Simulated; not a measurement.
# TaSeS: further runs on a relaxed guess, part 3 of 3

The task, for TaSeS: see whether it has a gap, which orbitals make up the states near it and how charge is shared, tighten the relaxation and test it by its phonons.

DFT PBE, scalar-relativistic, plane waves, PAW.

## (5) Changing settings: xc r2scan, dispersion d3bjatm, ecutwfc left out

input.yaml

```yaml
crystal:
  lattice:
    - [3.4080266153, 0.0, 0.0]
    - [-1.7040133077, 2.9514376256, 0.0]
    - [0.0, 0.0, 30.5351176]
  atoms:
    - { symbol: Ta, position: [0.6666666667, 0.3333333333, 0.2913419718] }
    - { symbol: Se, position: [0.0, 0.0, 0.347923892] }
    - { symbol: S, position: [0.0, 0.0, 0.2420145149] }
  periodic: [true, true, false]
kpoints:
  mp_grid: { grid: [18, 18, 1] }
hamiltonian:
  xc: r2scan
  dispersion: d3bjatm
scf:
  occupations: { method: fermi_dirac, width: 0.15 }
output:
  forces: true
  eigenvalues: true
  stress: true
```

The run is started by

```sh
$ dft run input.yaml --threads 1 --pin off --max-ram 2048MiB --backend cpu --events-out ev --progress --plain --runs-dir out
```

The log of the run, shortened:

```text
Warning: RAYON_NUM_THREADS=1 ignored (pool sized by the plan → 1); use --threads N
band count auto-derived: 23 (N_el = 35.0; filled up to band 18; 22 by the electrons, moments and atoms)
[...]
Pseudopotentials: kind: paw
Pseudopotential: Ta, paw, valence charge 13, recommended cutoff 500 eV (meta_gga), Ta.paw
Pseudopotential: Se, paw, valence charge 16, recommended cutoff 500 eV (meta_gga), Se.paw
[...]
Fermi energy:    -5.704515 eV
[...]
--- Forces (eV/Å), atoms counted from 1 ---
  atom   1  Ta     0.00000000    -0.00000000     0.11222076
  atom   2  Se    -0.00000000     0.00000000    -0.37955413
  atom   3  S      0.00000000     0.00000000     0.26725321
[...]
--- 2D stress c σ (N/m, compression-positive) ---
       -1.166358      -0.000000      -0.000000
       -0.000000      -1.166358      -0.000000
        0.000000       0.000000       0.000000
  P = ½ c Tr σ = -1.1664 N/m
--- Band table (eV; the first three rows and the last of 37) ---
[... band rows left out ...]
[...]
```

Wall time 1.9 min (1 thread of Arm Neoverse N1, shared host); peak memory 1.1 GiB.

```csv
run,ending,energy change,gap (eV),force (eV/Å),cycles,time
step 4,converged,-,0.00,0.00,38,5 min
variant,converged,not comparable,0.00,0.38,8,1.9 min
```

After a change of functional the difference of the totals has no physical meaning; the largest force goes from 0.00 to 0.38 eV/Å. The dispersion term and cutoff changed too.

## (6) Phonons at the zone centre

input.yaml

```yaml
crystal:
  lattice:
    - [3.4080266153, 0.0, 0.0]
    - [-1.7040133077, 2.9514376256, 0.0]
    - [0.0, 0.0, 30.5351176]
  atoms:
    - { symbol: Ta, position: [0.6666666667, 0.3333333333, 0.2913419718] }
    - { symbol: Se, position: [0.0, 0.0, 0.347923892] }
    - { symbol: S, position: [0.0, 0.0, 0.2420145149] }
  periodic: [true, true, false]
basis:
  ecutwfc: 420
kpoints:
  mp_grid: { grid: [18, 18, 1] }
hamiltonian:
  xc: pbe
scf:
  occupations: { method: fermi_dirac, width: 0.15 }
output:
  eigenvalues: true
phonons:
  method: dfpt
  eigenvectors: true
```

The run is started by

```sh
$ dft run input.yaml --threads 1 --pin off --max-ram 2048MiB --backend cpu --events-out ev --progress --plain --runs-dir out
```

The log of the run:

```text
Warning: RAYON_NUM_THREADS=1 ignored (pool sized by the plan → 1); use --threads N
band count auto-derived: 23 (N_el = 35.0; filled up to band 18; 22 by the electrons, moments and atoms)
Engine: dft, aarch64-unknown-linux-gnu
Pseudopotentials: kind: paw
Pseudopotential: Ta, paw, valence charge 13, recommended cutoff 420 eV (normal), Ta.paw
Pseudopotential: Se, paw, valence charge 16, recommended cutoff 420 eV (normal), Se.paw
Pseudopotential: S, paw, valence charge 6, recommended cutoff 420 eV (normal), S.paw
Functional definition: PBE
  parameter kappa = 0.804
  parameter beta = 0.06672455060314922
  exchange = pbe_x(kappa = kappa, mu = beta*pi^2/3)
  correlation = pbe_c(beta = beta)
Crystal: 3 atoms, lattice volume = 307.140 Å³
Basis set: ecut = 420 eV, 5983 PW (Γ), exchange–correlation on 48×48×432 points (8 copies of the dense FFT grid, shifted against one another)
Bands: 23, of which v1, the nominal top of the filled ones, is band 18 counted from 1 (17 counted from 0)
Symmetry: 6 space group operations
k-points: 91 of 324 (irreducible under 2 space group operations, time reversal used)
Non-local potential: Ta, projectors of the file, l = 0: 3, l = 1: 2, l = 2: 2, l = 3: 1
Non-local potential: Se, projectors of the file, l = 0: 2, l = 1: 2, l = 2: 3, l = 3: 1
Non-local potential: S, projectors of the file, l = 0: 2, l = 1: 2, l = 2: 2
PAW form: soft (Blöchl's): semilocal exchange-correlation on the pseudo side does not see the compensation charge
PAW one-centre angular grid: Ta, 590 points (default); XC on 64 Gauss nodes
PAW one-centre angular grid: Se, 590 points (default); XC on 64 Gauss nodes
PAW one-centre angular grid: S, 110 points (default); XC on 64 Gauss nodes
Initial density: superposition of atomic densities (neutral atoms: chi_scale 0, normalization atom), corrected by the library's trained network
Initial wavefunctions: pseudopotential atomic-orbital guess
Functional: x = pbe(κ = 0.804, μ = 0.2195149727645171), c = pbe(β = 0.06672455060314922)
SCF iter   1: F=—  HF=-16306.294956 eV  |F-HF|=—  |Δ(HF+E_count)|=         —  Δρ=2.44e-3  dr2=1.86e-1  ethr=1.77e-3  ⟨swp⟩=12.2  Hψ=15668  notcnv=0
preconditioner: auto → LDOS  [metal: Δε(μ)=0.033 eV  Ē_g=8.895 eV  σ=0.150 eV  W_gap=0.06  n_scr=18 (ndim 8)  ℏωp=8.7 eV  f_vac=0.771  D(μ)=2.00/eV (n_scr^D=10)  β→1.0]
SCF iter   2: F=—  HF=-16306.299875 eV  |F-HF|=—  |Δ(HF+E_count)|=   4.92e-3  Δρ=2.23e-3  dr2=1.00e-1  ethr=5.31e-4  ⟨swp⟩=3.3  Hψ=4182  notcnv=0
SCF iter   3: F=—  HF=-16306.286467 eV  |F-HF|=—  |Δ(HF+E_count)|=   1.34e-2  Δρ=4.41e-4  dr2=6.72e-4  ethr=2.87e-4  ⟨swp⟩=2.8  Hψ=4013  notcnv=0
SCF iter   4: F=—  HF=-16306.286862 eV  |F-HF|=—  |Δ(HF+E_count)|=   3.95e-4  Δρ=1.36e-4  dr2=8.57e-5  ethr=1.92e-6  ⟨swp⟩=3.9  Hψ=5099  notcnv=0
SCF iter   5: F=—  HF=-16306.286868 eV  |F-HF|=—  |Δ(HF+E_count)|=   5.68e-6  Δρ=4.99e-5  dr2=8.97e-6  ethr=2.45e-7  ⟨swp⟩=3.2  Hψ=4449  notcnv=0
SCF iter   6: F=—  HF=-16306.286862 eV  |F-HF|=—  |Δ(HF+E_count)|=   5.49e-6  Δρ=1.86e-5  dr2=1.26e-6  ethr=2.56e-8  ⟨swp⟩=3.2  Hψ=4505  notcnv=0
SCF iter   7: F=—  HF=-16306.286857 eV  |F-HF|=—  |Δ(HF+E_count)|=   5.23e-6  Δρ=5.55e-6  dr2=9.67e-8  ethr=3.60e-9  ⟨swp⟩=4.0  Hψ=4968  notcnv=0
SCF iter   8: F=—  HF=-16306.286857 eV  |F-HF|=—  |Δ(HF+E_count)|=   2.15e-7  Δρ=1.28e-6  dr2=4.45e-9  ethr=2.76e-10  ⟨swp⟩=2.8  Hψ=4038  notcnv=0
SCF iter   9: F=—  HF=-16306.286857 eV  |F-HF|=—  |Δ(HF+E_count)|=   3.48e-8  Δρ=3.42e-7  dr2=4.36e-10  ethr=1.27e-11  ⟨swp⟩=3.7  Hψ=4229  notcnv=0
SCF iter  10: F=—  HF=-16306.286857 eV  |F-HF|=—  |Δ(HF+E_count)|=   3.36e-9  Δρ=1.28e-7  dr2=8.35e-11  ethr=1.25e-12  ⟨swp⟩=3.7  Hψ=4789  notcnv=0
SCF iter  11: F=-16306.286857 eV  HF=-16306.286857 eV  |F-HF|=2.66e-10  |Δ(HF+E_count)|=   1.00e-9  Δρ=3.46e-8  dr2=4.10e-12  ethr=1.00e-12  ⟨swp⟩=13.0  Hψ=17770  notcnv=0
SCF 1 converged in 11 iterations: F = -16306.286857 eV  dr2 = 4.10e-12
DFPT response loops at Γ: preconditioner auto → none (partly filled bands, converged f_vac=0.771); β = 0.50; Broyden in place of MSR1
the run's response loops start from zero, take more passes and end by a threshold: the memory limit or budget leaves too little room for the subspace of the ground state's own states beside the solves, or none could be made (phonons.method)
```

Run time: 13 min. Hardware: 1 thread of Arm Neoverse N1, shared host.

It was stopped at the time limit.

## (7) Summary of results

What follows sums up all 3 parts.

| quantity | value |
| --- | --- |
| gap | none (metal) |
| states at the Fermi level | 2.46 per eV per cell |
| Bader charges | Ta +1.66, Se -0.74, S -0.91 e |

In words: Bands cross the Fermi level: a metal at this level of theory. Of the projected weight within 0.25 eV of the Fermi level, the largest part is Ta 5d (74 %). Charge transfer between the atoms is strong (Bader charges up to 1.7 e). These runs have no spin-orbit coupling; with Ta it would split and shift bands. Spin polarisation is off in the runs that give these values; a magnetic solution could lie lower.
